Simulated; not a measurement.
# CdCuH4: what a guessed cell relaxes into, part 3 of 3

Where does this trial cell of CdCuH4 go when cell and atoms are let free?

DFT PBE, scalar-relativistic, plane waves, PAW.

### Step 5. Final relaxation

The end of the coarse run is made exact in the group found at a tolerance of 0.06 Å and reduced to its primitive cell.

Contents of input.yaml:

```yaml
crystal:
  lattice:
    - [3.1956132657, 0.0, 0.0]
    - [0.0, 3.1956132657, 0.0]
    - [0.0, 0.0, 5.9359057064]
  atoms:
    - { symbol: Cd, position: [0.5, 0.5, 0.5] }
    - { symbol: Cu, position: [0.0, 0.0, 0.0] }
    - { symbol: H, position: [0.0, 0.0, 0.7322384818] }
    - { symbol: H, position: [0.5, 0.0, 0.0] }
    - { symbol: H, position: [0.0, 0.5, 0.0] }
    - { symbol: H, position: [0.0, 0.0, 0.2677615182] }
basis:
  ecutwfc: 420
kpoints:
  mp_grid: { grid: [12, 12, 6] }
hamiltonian:
  xc: pbe
scf:
  occupations: { method: gaussian, width: 0.1 }
output:
  forces: true
  stress: true
  eigenvalues: true
  write_density: true
  write_potential: true
  elf: true
  volumetric_format: npy
relax:
  adjacent_minimum: "off"
  f_tol: 0.01
  max_steps: 80
  cell: { stress_tol: 0.05 }
```

On the command line:

```console
dft run input.yaml --threads 1 --pin off --max-ram 2048MiB --backend cpu --events-out ev --progress --plain --runs-dir out
```

What it wrote:

```text
Warning: RAYON_NUM_THREADS=1 ignored (pool sized by the plan → 1); use --threads N
Engine: dft, x86_64-unknown-linux-gnu
Pseudopotentials: kind: paw
Pseudopotential: Cd, paw, valence charge 20, recommended cutoff 420 eV (normal), Cd.paw
Pseudopotential: Cu, paw, valence charge 19, recommended cutoff 420 eV (normal), Cu.paw
Pseudopotential: H, paw, valence charge 1, recommended cutoff 420 eV (normal), H.paw
Functional definition: PBE
  parameter kappa = 0.804
  parameter beta = 0.06672455060314922
  exchange = pbe_x(kappa = kappa, mu = beta*pi^2/3)
  correlation = pbe_c(beta = beta)
Crystal: 6 atoms, lattice volume = 60.617 Å³
Basis set: ecut = 420 eV, 1195 PW (Γ), exchange–correlation on 48×48×80 points (8 copies of the dense FFT grid, shifted against one another)
Bands: 28, of which v1, the nominal top of the filled ones, is band 22 counted from 1 (21 counted from 0)
Symmetry: 16 space group operations
Space group: P4/mmm (ITA 123), of the structure as read, at distance tolerance 3.9e-5 Å
k-points: 112 of 864
Non-local potential: Cd, projectors of the file, l = 0: 3, l = 1: 2, l = 2: 2, l = 3: 1
Non-local potential: Cu, projectors of the file, l = 0: 3, l = 1: 2, l = 2: 3, l = 3: 1
Non-local potential: H, projectors of the file, l = 0: 2, l = 1: 1
PAW form: soft (Blöchl's): semilocal exchange-correlation on the pseudo side does not see the compensation charge
PAW one-centre angular grid: Cd, 590 points (default); XC on 64 Gauss nodes
PAW one-centre angular grid: Cu, 590 points (default); XC on 64 Gauss nodes
PAW one-centre angular grid: H, 110 points (default); XC on 64 Gauss nodes
Initial density: superposition of atomic densities (neutral atoms: chi_scale 0, normalization atom), corrected by the library's trained network
Initial wavefunctions: pseudopotential atomic-orbital guess
Functional: x = pbe(κ = 0.804, μ = 0.2195149727645171), c = pbe(β = 0.06672455060314922)
SCF iter   1: F=—  HF=-14940.328611 eV  |F-HF|=—  |Δ(HF+E_count)|=         —  Δρ=6.14e-3  dr2=5.38e-2  ethr=1.77e-3  ⟨swp⟩=5.7  Hψ=12904  notcnv=0  defer=3
preconditioner: auto → LDOS  [metal: Δε(μ)=0.045 eV  Ē_g=11.683 eV  σ=0.100 eV  W_gap=0.24  n_scr=16 (ndim 8)  ℏωp=24.8 eV  f_vac=0.017  D(μ)=0.79/eV (n_scr^D=2)  β→1.0]
SCF iter   2: F=—  HF=-14940.314799 eV  |F-HF|=—  |Δ(HF+E_count)|=   1.38e-2  Δρ=2.96e-3  dr2=6.72e-3  ethr=1.25e-4  ⟨swp⟩=2.7  Hψ=5540  notcnv=0  defer=163
SCF iter   3: F=—  HF=-14940.313444 eV  |F-HF|=—  |Δ(HF+E_count)|=   1.36e-3  Δρ=1.60e-3  dr2=1.24e-3  ethr=1.56e-5  ⟨swp⟩=2.0  Hψ=4796  notcnv=0  defer=163
SCF iter   4: F=—  HF=-14940.313043 eV  |F-HF|=—  |Δ(HF+E_count)|=   4.00e-4  Δρ=9.95e-4  dr2=4.41e-4  ethr=2.88e-6  ⟨swp⟩=2.0  Hψ=4719  notcnv=0  defer=163
SCF iter   5: F=—  HF=-14940.312985 eV  |F-HF|=—  |Δ(HF+E_count)|=   5.84e-5  Δρ=2.66e-4  dr2=2.65e-5  ethr=1.03e-6  ⟨swp⟩=2.0  Hψ=3616  notcnv=0  defer=163
SCF iter   6: F=—  HF=-14940.313020 eV  |F-HF|=—  |Δ(HF+E_count)|=   3.50e-5  Δρ=8.52e-5  dr2=3.30e-6  ethr=6.17e-8  ⟨swp⟩=2.0  Hψ=4666  notcnv=0  defer=161
SCF iter   7: F=—  HF=-14940.313020 eV  |F-HF|=—  |Δ(HF+E_count)|=   2.54e-7  Δρ=1.70e-5  dr2=1.20e-7  ethr=7.66e-9  ⟨swp⟩=2.8  Hψ=4977  notcnv=0  defer=161
SCF iter   8: F=-14940.313020 eV  HF=-14940.313020 eV  |F-HF|=1.04e-9  |Δ(HF+E_count)|=   3.21e-8  Δρ=4.26e-6  dr2=6.74e-9  ethr=2.33e-10  ⟨swp⟩=11.3  Hψ=18704  notcnv=0
SCF 1 converged in 8 iterations: F = -14940.313020 eV  dr2 = 6.74e-9
relax step   1: F+E_penalty+E_count = -14940.31301963 eV  Δ(F+E_penalty+E_count) = +0.000e0 eV  max|allowed force component| = 5.297e-2 eV/Å  Δτ_max = 0.0000 Å  P = +0.446 GPa  Ω = 60.617 Å³  (8 SCF iters, dr2 threshold 1.00e-7 eV, accepted)
Crystal: 6 atoms, lattice volume = 62.158 Å³
Basis set: ecut = 420 eV, 1221 PW (Γ), exchange–correlation on 48×48×80 points (8 copies of the dense FFT grid, shifted against one another)
Initial density: handed on by an earlier stage of this run
Initial wavefunctions: those handed on with the density
iter 1 solved again at ethr=5.25e-5 eV; its pass at ethr=3.10e-3 eV (dr2=2.26e-2 eV) is discarded
SCF iter   1: F=—  HF=-14940.327237 eV  |F-HF|=—  |Δ(HF+E_count)|=         —  Δρ=6.68e-3  dr2=2.28e-2  ethr=5.25e-5  ⟨swp⟩=1.1  Hψ=15373  notcnv=0
preconditioner: auto → LDOS  [metal: Δε(μ)=0.040 eV  Ē_g=11.630 eV  σ=0.100 eV  W_gap=0.22  n_scr=16 (ndim 8)  ℏωp=24.5 eV  f_vac=0.023  D(μ)=0.90/eV (n_scr^D=2)  β→1.0]
SCF iter   2: F=—  HF=-14940.337784 eV  |F-HF|=—  |Δ(HF+E_count)|=   1.05e-2  Δρ=1.45e-2  dr2=8.19e-2  ethr=5.25e-5  ⟨swp⟩=2.0  Hψ=6252  notcnv=0  recentre
SCF iter   3: F=—  HF=-14940.324416 eV  |F-HF|=—  |Δ(HF+E_count)|=   1.34e-2  Δρ=3.82e-3  dr2=7.00e-3  ethr=5.25e-5  ⟨swp⟩=2.0  Hψ=6848  notcnv=0  defer=160
SCF iter   4: F=—  HF=-14940.323197 eV  |F-HF|=—  |Δ(HF+E_count)|=   1.22e-3  Δρ=6.76e-4  dr2=2.24e-4  ethr=1.63e-5  ⟨swp⟩=2.0  Hψ=3696  notcnv=0  defer=160
SCF iter   5: F=—  HF=-14940.323219 eV  |F-HF|=—  |Δ(HF+E_count)|=   2.18e-5  Δρ=2.48e-4  dr2=2.99e-5  ethr=5.20e-7  ⟨swp⟩=1.8  Hψ=3525  notcnv=0  defer=160
SCF iter   6: F=—  HF=-14940.323213 eV  |F-HF|=—  |Δ(HF+E_count)|=   5.65e-6  Δρ=4.04e-5  dr2=1.86e-6  ethr=6.95e-8  ⟨swp⟩=2.3  Hψ=4342  notcnv=0  defer=160
SCF iter   7: F=-14940.323213 eV  HF=-14940.323213 eV  |F-HF|=4.02e-8  |Δ(HF+E_count)|=   2.72e-7  Δρ=1.15e-5  dr2=7.01e-8  ethr=1.40e-9  ⟨swp⟩=11.7  Hψ=21101  notcnv=0
SCF 2 converged in 7 iterations: F = -14940.323213 eV  dr2 = 7.01e-8
relax step   2: F+E_penalty+E_count = -14940.32321291 eV  Δ(F+E_penalty+E_count) = -1.019e-2 eV  max|allowed force component| = 6.854e-3 eV/Å  Δτ_max = 0.0431 Å  P = -0.183 GPa  Ω = 62.158 Å³  energy of the carried Pulay correction = -1.418e-3 eV  (7 SCF iters, dr2 threshold 6.00e-7 eV, accepted)
Crystal: 6 atoms, lattice volume = 62.120 Å³
iter 1 solved again at ethr=2.39e-7 eV; its pass at ethr=3.10e-3 eV (dr2=1.03e-4 eV) is discarded
SCF iter   1: F=—  HF=-14940.323455 eV  |F-HF|=—  |Δ(HF+E_count)|=         —  Δρ=4.84e-4  dr2=8.45e-5  ethr=2.39e-7  ⟨swp⟩=2.0  Hψ=14537  notcnv=0
preconditioner: auto → LDOS  [metal: Δε(μ)=0.032 eV  Ē_g=11.588 eV  σ=0.100 eV  W_gap=0.18  n_scr=16 (ndim 8)  ℏωp=24.5 eV  f_vac=0.023  D(μ)=0.89/eV (n_scr^D=2)  β→1.0]
SCF iter   2: F=—  HF=-14940.323558 eV  |F-HF|=—  |Δ(HF+E_count)|=   1.04e-4  Δρ=9.88e-4  dr2=3.71e-4  ethr=1.97e-7  ⟨swp⟩=2.0  Hψ=5539  notcnv=0
SCF iter   3: F=—  HF=-14940.323492 eV  |F-HF|=—  |Δ(HF+E_count)|=   6.63e-5  Δρ=2.65e-4  dr2=2.78e-5  ethr=1.97e-7  ⟨swp⟩=2.0  Hψ=5535  notcnv=0
SCF iter   4: F=-14940.323486 eV  HF=-14940.323486 eV  |F-HF|=1.36e-7  |Δ(HF+E_count)|=   5.91e-6  Δρ=1.74e-5  dr2=1.24e-7  ethr=4.91e-10  ⟨swp⟩=7.8  Hψ=22257  notcnv=0
SCF 3 converged in 4 iterations: F = -14940.323486 eV  dr2 = 1.24e-7
relax step   3: F+E_penalty+E_count = -14940.32348617 eV  Δ(F+E_penalty+E_count) = -2.733e-4 eV  max|allowed force component| = 3.294e-3 eV/Å  Δτ_max = 0.0040 Å  P = -0.064 GPa  Ω = 62.120 Å³  energy of the carried Pulay correction = -1.384e-3 eV  (4 SCF iters, dr2 threshold 2.11e-7 eV, accepted)
Crystal: 6 atoms, lattice volume = 62.063 Å³
iter 1 solved again at ethr=1.22e-7 eV; its pass at ethr=3.10e-3 eV (dr2=5.24e-5 eV) is discarded
SCF iter   1: F=—  HF=-14940.323506 eV  |F-HF|=—  |Δ(HF+E_count)|=         —  Δρ=3.38e-4  dr2=5.13e-5  ethr=1.22e-7  ⟨swp⟩=2.4  Hψ=14018  notcnv=0
preconditioner: auto → LDOS  [metal: Δε(μ)=0.033 eV  Ē_g=11.594 eV  σ=0.100 eV  W_gap=0.18  n_scr=16 (ndim 8)  ℏωp=24.5 eV  f_vac=0.023  D(μ)=0.89/eV (n_scr^D=2)  β→1.0]
SCF iter   2: F=—  HF=-14940.323608 eV  |F-HF|=—  |Δ(HF+E_count)|=   1.02e-4  Δρ=8.36e-4  dr2=2.68e-4  ethr=1.19e-7  ⟨swp⟩=2.0  Hψ=5543  notcnv=0
SCF iter   3: F=—  HF=-14940.323556 eV  |F-HF|=—  |Δ(HF+E_count)|=   5.17e-5  Δρ=9.62e-5  dr2=3.44e-6  ethr=1.19e-7  ⟨swp⟩=2.0  Hψ=5530  notcnv=0
SCF iter   4: F=—  HF=-14940.323553 eV  |F-HF|=—  |Δ(HF+E_count)|=   3.12e-6  Δρ=1.33e-5  dr2=7.91e-8  ethr=8.01e-9  ⟨swp⟩=2.0  Hψ=4128  notcnv=0
SCF iter   5: F=—  HF=-14940.323553 eV  |F-HF|=—  |Δ(HF+E_count)|=   6.53e-9  Δρ=1.07e-5  dr2=4.57e-8  ethr=3.45e-11  ⟨swp⟩=7.7  Hψ=18058  notcnv=0
SCF iter   6: F=-14940.323553 eV  HF=-14940.323553 eV  |F-HF|=2.57e-9  |Δ(HF+E_count)|=   1.14e-8  Δρ=2.10e-6  dr2=2.37e-9  ethr=3.45e-11  ⟨swp⟩=5.4  Hψ=17151  notcnv=0
SCF 4 converged in 6 iterations: F = -14940.323553 eV  dr2 = 2.37e-9
relax step   4: F+E_penalty+E_count = -14940.32355333 eV  Δ(F+E_penalty+E_count) = -6.716e-5 eV  max|allowed force component| = 1.517e-4 eV/Å  Δτ_max = 0.0004 Å  P = -0.001 GPa  Ω = 62.063 Å³  energy of the carried Pulay correction = -1.332e-3 eV  (6 SCF iters, dr2 threshold 1.48e-8 eV, accepted)
Basis set: ecut = 420 eV, 1221 PW (Γ), exchange–correlation on 48×48×90 points (8 copies of the dense FFT grid, shifted against one another)
Initial wavefunctions: pseudopotential atomic-orbital guess (no wavefunctions were taken with the density)
iter 1 solved again at ethr=3.82e-8 eV; its pass at ethr=3.10e-3 eV (dr2=1.64e-5 eV) is discarded
SCF iter   1: F=—  HF=-14940.323641 eV  |F-HF|=—  |Δ(HF+E_count)|=         —  Δρ=4.67e-4  dr2=3.81e-6  ethr=3.82e-8  ⟨swp⟩=3.1  Hψ=20956  notcnv=0
preconditioner: auto → LDOS  [metal: Δε(μ)=0.031 eV  Ē_g=11.596 eV  σ=0.100 eV  W_gap=0.17  n_scr=16 (ndim 8)  ℏωp=24.5 eV  f_vac=0.023  D(μ)=0.89/eV (n_scr^D=2)  β→1.0]
SCF iter   2: F=—  HF=-14940.325176 eV  |F-HF|=—  |Δ(HF+E_count)|=   1.53e-3  Δρ=6.27e-5  dr2=1.87e-6  ethr=8.87e-9  ⟨swp⟩=2.0  Hψ=4648  notcnv=0
SCF iter   3: F=—  HF=-14940.325177 eV  |F-HF|=—  |Δ(HF+E_count)|=   6.59e-7  Δρ=1.18e-4  dr2=5.29e-6  ethr=4.36e-9  ⟨swp⟩=2.0  Hψ=5537  notcnv=0  recentre
SCF iter   4: F=—  HF=-14940.325175 eV  |F-HF|=—  |Δ(HF+E_count)|=   1.15e-6  Δρ=1.13e-5  dr2=5.12e-8  ethr=4.36e-9  ⟨swp⟩=2.0  Hψ=5348  notcnv=0
SCF iter   5: F=—  HF=-14940.325176 eV  |F-HF|=—  |Δ(HF+E_count)|=   1.72e-7  Δρ=2.24e-6  dr2=2.01e-9  ethr=1.19e-10  ⟨swp⟩=2.4  Hψ=4651  notcnv=0
SCF iter   6: F=—  HF=-14940.325176 eV  |F-HF|=—  |Δ(HF+E_count)|=   1.05e-8  Δρ=7.57e-7  dr2=2.49e-10  ethr=4.67e-12  ⟨swp⟩=2.0  Hψ=4744  notcnv=0
SCF iter   7: F=-14940.325176 eV  HF=-14940.325176 eV  |F-HF|=1.82e-12  |Δ(HF+E_count)|=  5.13e-10  Δρ=1.05e-7  dr2=4.07e-12  ethr=1.00e-12  ⟨swp⟩=5.2  Hψ=12267  notcnv=0
SCF 5 converged in 7 iterations: F = -14940.325176 eV  dr2 = 4.07e-12
relax step   5: F+E_penalty+E_count = -14940.32517558 eV  Δ(F+E_penalty+E_count) = -1.622e-3 eV  max|allowed force component| = 2.865e-4 eV/Å  Δτ_max = 0.0000 Å  P = +0.015 GPa  Ω = 62.063 Å³  stress off target by 4.50e-2 GPa  SCF on the basis re-selected at this cell (its energy is not comparable with the rows above)  (7 SCF iters)
basis re-selected at this cell: Δ(F+E_penalty+E_count) = -1.622e-3 eV, ΔP = +0.016 GPa vs the last step (what re-selecting the basis moved, of the pressure what is left beyond the Pulay correction that the steps carried, after the strain that the cell walked since its last selection, with what the two solves' SCF thresholds leave and, on support functions, any second-order correction that the steps lacked; it is no measure of the basis error at this ecutwfc). The dense FFT grid was sized anew with the basis: this SCF ran on 24×24×45 points, the steps before it on 24×24×40, so part of this shift can come from that change (see relax.cell in the input reference). This SCF's stress stands 4.50e-2 GPa from its target on what of the cell is left free (relax.cell.stress_tol is 5.00e-2 GPa) and its largest allowed force component is 2.86e-4 eV/Å (relax.f_tol is 1.00e-2 eV/Å): within both
SCF converged after 7 iterations
Free energy (F): -14940.325176 eV
Harris-Foulkes:  -14940.325176 eV  (|F-HF|=1.82e-12)
Internal energy: -14940.320708 eV  (E = F + TS)
E sigma→0 (E₀):  -14940.322942 eV
Entropy (-TS):   -0.004468 eV (-0.745 meV/atom)
Fermi energy:    7.203943 eV
--- Per-component energies (eV) ---
  E_band       = -1078.755453
  E_kinetic    = 855.381401
  E_local      = -9058.246809  (includes V_loc(G=0)·N_el)
  E_nonlocal   = 416.342354
  E_hartree    = 4033.115021
  E_xc         = -301.411834
  E_vxc        = -382.547173  (∫ρ·V_xc dr)
  E_paw        = -5737.793395  (= ΣΔE_a)
  E_vpaw       = -975.910653  (= ΣTr[D̂ρ^β])
  E_aug_tail   = -0.004491  (compensation charges beyond the density's cutoff)
  E_ewald      = -5147.702956
  E_smearing   = -0.004468  (= −TS)
  E_closure    = 0.000000  (closes the sum)
  Σ components = -14940.325176   (vs F -14940.325176, Δ=0.00e0)
--- Forces (eV/Å), atoms counted from 1 ---
  atom   1  Cd     0.00000000    -0.00000000     0.00000000
  atom   2  Cu    -0.00000000     0.00000000     0.00000000
  atom   3  H     -0.00000000     0.00000000    -0.00028649
  atom   4  H     -0.00000000    -0.00000000     0.00000000
  atom   5  H      0.00000000     0.00000000     0.00000000
  atom   6  H     -0.00000000     0.00000000     0.00028649
  max |Σ_I F_I| component: 5.42e-20 eV/Å
--- Stress (GPa, compression-positive) ---
       -0.000379       0.000000       0.000000
        0.000000      -0.000379       0.000000
        0.000000       0.000000       0.044970
  P = ⅓ Tr σ = 0.0147 GPa (0.147 kbar)
--- Band table (eV; the first three rows and the last of 112) ---
  k-point 0: bands = ["-106.6309", "-94.9795", "-63.9896", "-63.9513", "-63.9513", "-56.0392", "-56.0392", "-56.0347", "-1.8949", "-1.4361", "-1.1962", "-0.6844", "-0.6844", "-0.5657", "0.9857", "1.1487", "2.8137", "3.6661", "3.6661", "3.7870", "4.0761", "11.7694", "11.8198", "14.5143", "15.0282", "15.0282", "16.5068", "18.3188"]
  k-point 1: bands = ["-106.6309", "-94.9795", "-63.9896", "-63.9513", "-63.9513", "-56.0392", "-56.0392", "-56.0347", "-1.8332", "-1.4358", "-1.1949", "-0.6843", "-0.6843", "-0.5657", "0.9141", "1.1483", "2.2672", "3.6651", "3.6651", "3.7869", "4.9387", "11.1846", "11.8188", "14.5632", "15.1501", "15.1501", "15.9776", "17.9018"]
  k-point 2: bands = ["-106.6308", "-94.9795", "-63.9896", "-63.9513", "-63.9513", "-56.0392", "-56.0392", "-56.0346", "-1.6901", "-1.4353", "-1.1929", "-0.6841", "-0.6841", "-0.5657", "0.6902", "1.1475", "1.7743", "3.6630", "3.6630", "3.7869", "6.4205", "9.7794", "11.8170", "14.6381", "15.4885", "15.4885", "15.4954", "17.1303"]
  k-point 111: bands = ["-106.6305", "-94.9781", "-63.9891", "-63.9561", "-63.9561", "-56.0529", "-56.0529", "-56.0325", "-1.3929", "-0.9923", "-0.9923", "-0.6429", "-0.3201", "1.9888", "3.1704", "3.3814", "3.3814", "3.5989", "3.8777", "3.8777", "5.2287", "5.8197", "9.4995", "9.4995", "9.8805", "12.2388", "14.7777", "16.4500"]
--- Relaxed structure (4 steps of the walk, 4 accepted, 1 SCFs on fresh bases) ---
  F+E_penalty+E_count = -14940.32517558 eV   max|allowed force component| = 2.865e-4 eV/Å   (the final SCF, on the basis selected at the relaxed cell)
  cell:  # Å, volume = 62.0631 Å³
    - [3.1817642375959783, 3.916843640372129e-35, 0.0]
    - [-3.916843640372129e-35, 3.1817642375959783, 0.0]
    - [0.0, 0.0, 6.130523539272692]
  atoms:
    - { symbol: Cd, position: [0.49999999999999994, 0.49999999999999994, 0.4999999999999999] }
    - { symbol: Cu, position: [1.0993698207683413e-35, 1.7705666085093517e-36, 1.948282830825581e-19] }
    - { symbol: H, position: [5.0640166850025094e-36, -4.070831814578289e-37, 0.7402478099778544] }
    - { symbol: H, position: [0.49999999999999994, -1.083920278339521e-36, 1.948282830825581e-19] }
    - { symbol: H, position: [1.7681143001873176e-36, 0.49999999999999994, 1.948282830825581e-19] }
    - { symbol: H, position: [5.0051612852736664e-36, -1.1280618281361521e-37, 0.25975219002214545] }
```

Wall time 28 s (1 thread of Intel Xeon 6975P-C (Granite Rapids), shared host); peak memory 0.5 GiB.

Step by step:

```
step  E - E(step 1) (eV/cell)  largest force component (eV/Å)  pressure (GPa)  volume (Å³)
   1                   0.0000                          0.0530            0.45        60.62
   2                  -0.0102                          0.0069           -0.18        62.16
   3                  -0.0105                          0.0033           -0.06        62.12
   4                  -0.0105                          0.0002            0.00        62.06
   5                  -0.0122                          0.0003            0.01        62.06
```

Step 1 is the start. Step 5 repeats the geometry before it on a plane-wave basis chosen anew for that cell, so its energy need not be comparable with the rows above.

|  | before | after | change |
| --- | --- | --- | --- |
| a (Å) | 3.196 | 3.182 | -0.4 % |
| b (Å) | 3.196 | 3.182 | -0.4 % |
| c (Å) | 5.936 | 6.131 | +3.3 % |
| volume (Å³/atom) | 10.10 | 10.34 | +2.4 % |
| shortest distance (Å) | 1.589 | 1.591 | +0.1 % |
| space group (0.01 Å) | P4/mmm | P4/mmm | same |

Forces and stress were held to the start's 16 operations: a distortion of lower symmetry was not tested.

Density in a lattice plane of the grid's cell (edges 3.18 and 6.13 Å, at 0.000 of the third edge), which holds Cu and H.

Values in e/Å³, 12 rows by 6 columns:
```
 9.23  1.91  0.36  0.45  0.36  1.91
 0.73  0.36  0.13  0.09  0.13  0.36
 1.60  0.40  0.09  0.05  0.09  0.40
 0.45  0.21  0.08  0.06  0.08  0.21
 0.10  0.09  0.09  0.10  0.09  0.09
 0.06  0.07  0.10  0.13  0.10  0.07
 0.10  0.09  0.09  0.10  0.09  0.09
 0.45  0.21  0.08  0.06  0.08  0.21
 1.60  0.40  0.09  0.05  0.09  0.40
 0.73  0.36  0.13  0.09  0.13  0.36
 9.23  1.91  0.36  0.45  0.36  1.91
69.56  8.11  0.72  1.82  0.72  8.11
```
Columns run along the first of these edges and rows up along the second, over one cell in 6 and 12 even steps from the bottom left corner. Atoms in the plane (fractional): Cu at (0.00, 0.00), H at (0.00, 0.74), H at (0.50, 0.00), H at (0.00, 0.26).

ELF in the same plane.

Ten even steps from ' ' (0.05) to '@' (1.00):
```
**==::..==@@@@@@==..::==
........--**%%**--......
----::::::::--::::::::--
@@%%##==..      ..==##%%
@@@@@@**::      ::**@@@@
@@@@@@++..      ..++@@@@
@@%%**::..      ..::**%%
==--::..............::--
      ..............    
        ..........      
      ..............    
==--::..............::--
@@%%**::..      ..::**%%
@@@@@@++..      ..++@@@@
@@@@@@**::      ::**@@@@
@@%%##==..      ..==##%%
----::::::::--::::::::--
........--**%%**--......
**==::..==@@@@@@==..::==
@@##::..++@@@@@@++..::##
```
Columns run along the first of these edges and rows up along the second, over one cell in 12 and 20 even steps from the bottom left corner. Atoms in the plane (fractional): Cu at (0.00, 0.00), H at (0.00, 0.74), H at (0.50, 0.00), H at (0.00, 0.26).

Both are smooth fields of the valence electrons: close to the nuclei they are not physical.

Outside the cores ELF peaks at 1.00 at H.

### Step 6. Changing settings: ecutwfc 44.1 Ry, hubbard.sites [{species: Cu, l: d, u_eff: 8.0}], hubbard.double_counting amf, occupations.method tetrahedron, width left out

Edit input.yaml of step 5 so:

```diff
@@ -13,3 +13,3 @@
 basis:
-  ecutwfc: 420
+  ecutwfc: "44.1 Ry"
 kpoints:
@@ -18,12 +18,9 @@
   xc: pbe
+  hubbard: { sites: [{ species: Cu, l: d, u_eff: 8.0 }], double_counting: amf }
 scf:
-  occupations: { method: gaussian, width: 0.1 }
+  occupations: { method: tetrahedron }
 output:
   forces: true
+  eigenvalues: true
   stress: true
-  eigenvalues: true
-  write_density: true
-  write_potential: true
-  elf: true
-  volumetric_format: npy
 relax:
```

On the command line:

```console
dft run input.yaml --threads 1 --pin off --max-ram 2048MiB --backend cpu --events-out ev --progress --plain --runs-dir out
```

What it wrote, cut to the lines that bear on the results:

```text
Warning: relax: with tetrahedron occupations the Hellmann–Feynman forces and the energy need not agree along the walk (scf.occupations.method in the input reference, under Limitations); prefer a smearing scheme for the relaxation and re-run the relaxed geometry with tetrahedron [...]
Warning: output.forces, output.stress, relax.cell or npt_langevin: where a Kohn–Sham band that disperses or a degenerate level is filled in part under the method tetrahedron, the forces or the stress that this run publishes need not agree with its energy (scf.occupations.method in the [...]
Warning: RAYON_NUM_THREADS=1 ignored (pool sized by the plan → 1); use --threads N
[...]
  F+E_penalty+E_count = -14940.47629473 eV   max|allowed force component| = 1.484e-4 eV/Å   (the final SCF, on the basis selected at the relaxed cell)
  cell:  # Å, volume = 61.6596 Å³
    - [3.195374842276082, -9.792109100930322e-36, 0.0]
    - [-9.792109100930322e-36, 3.195374842276082, 0.0]
    - [0.0, 0.0, 6.038891157161943]
  atoms:
    - { symbol: Cd, position: [0.5, 0.5, 0.5] }
    - { symbol: Cu, position: [2.4375944721029028e-36, 5.395078308477249e-38, 2.4353535385319765e-20] }
    - { symbol: H, position: [1.6430465757635257e-36, -2.991816152882838e-37, 0.7368499899748685] }
    - { symbol: H, position: [0.5, -1.8147081583059843e-37, 2.4353535385319765e-20] }
    - { symbol: H, position: [-2.4032621555944104e-37, 0.5, 2.4353535385319765e-20] }
    - { symbol: H, position: [1.6430465757635257e-36, -2.991816152882838e-37, 0.26315001002513144] }
```

Run time: 72 s. Hardware: 1 thread of Intel Xeon 6975P-C (Granite Rapids), shared host; peak memory 0.75 GiB.

```tsv
run	ending	energy change	pressure (GPa)	gap (eV)	force (eV/Å)	cycles	time
step 5	converged	0	0.0	0.00	0.00	-	28 s
variant	converged	-25.6 meV/atom (σ→0) (U changed: no physical gain or loss)	0.0	0.00	0.00	59	72 s
```

Changing the cutoff, Hubbard U and smearing moves the energy by -25.6 meV/atom (σ→0 values), and the final volume goes from 62.06 to 61.66 Å³. The U term adds an energy of its own, so the shift says nothing about which run is better.

### Step 7. Outcome

This closing draws on all 3 parts. Changes of volume or cell count from the first structure of part 1.

| quantity | value |
| --- | --- |
| symmetry at the end (tolerance 0.05 Å) | space group P4/mmm (No. 123) |
| conventional cell | a = 3.182 Å, b = 3.182 Å, c = 6.131 Å, α = 90.00°, β = 90.00°, γ = 90.00° |
| volume | 10.34 Å³/atom |
| energy over the elements (uncorrected; H, N, O, F and Cl as molecules) | +0.47 eV/atom |
| gap on the mesh | none (metal) |

In words: The space group P4/mmm (No. 123) is kept, and the volume per atom shrinks by 35.9 % from the first guess. The formation energy is positive, so the separate elements lie lower. No finished test with a distortion of lower symmetry is shown, so the end may be a saddle point.
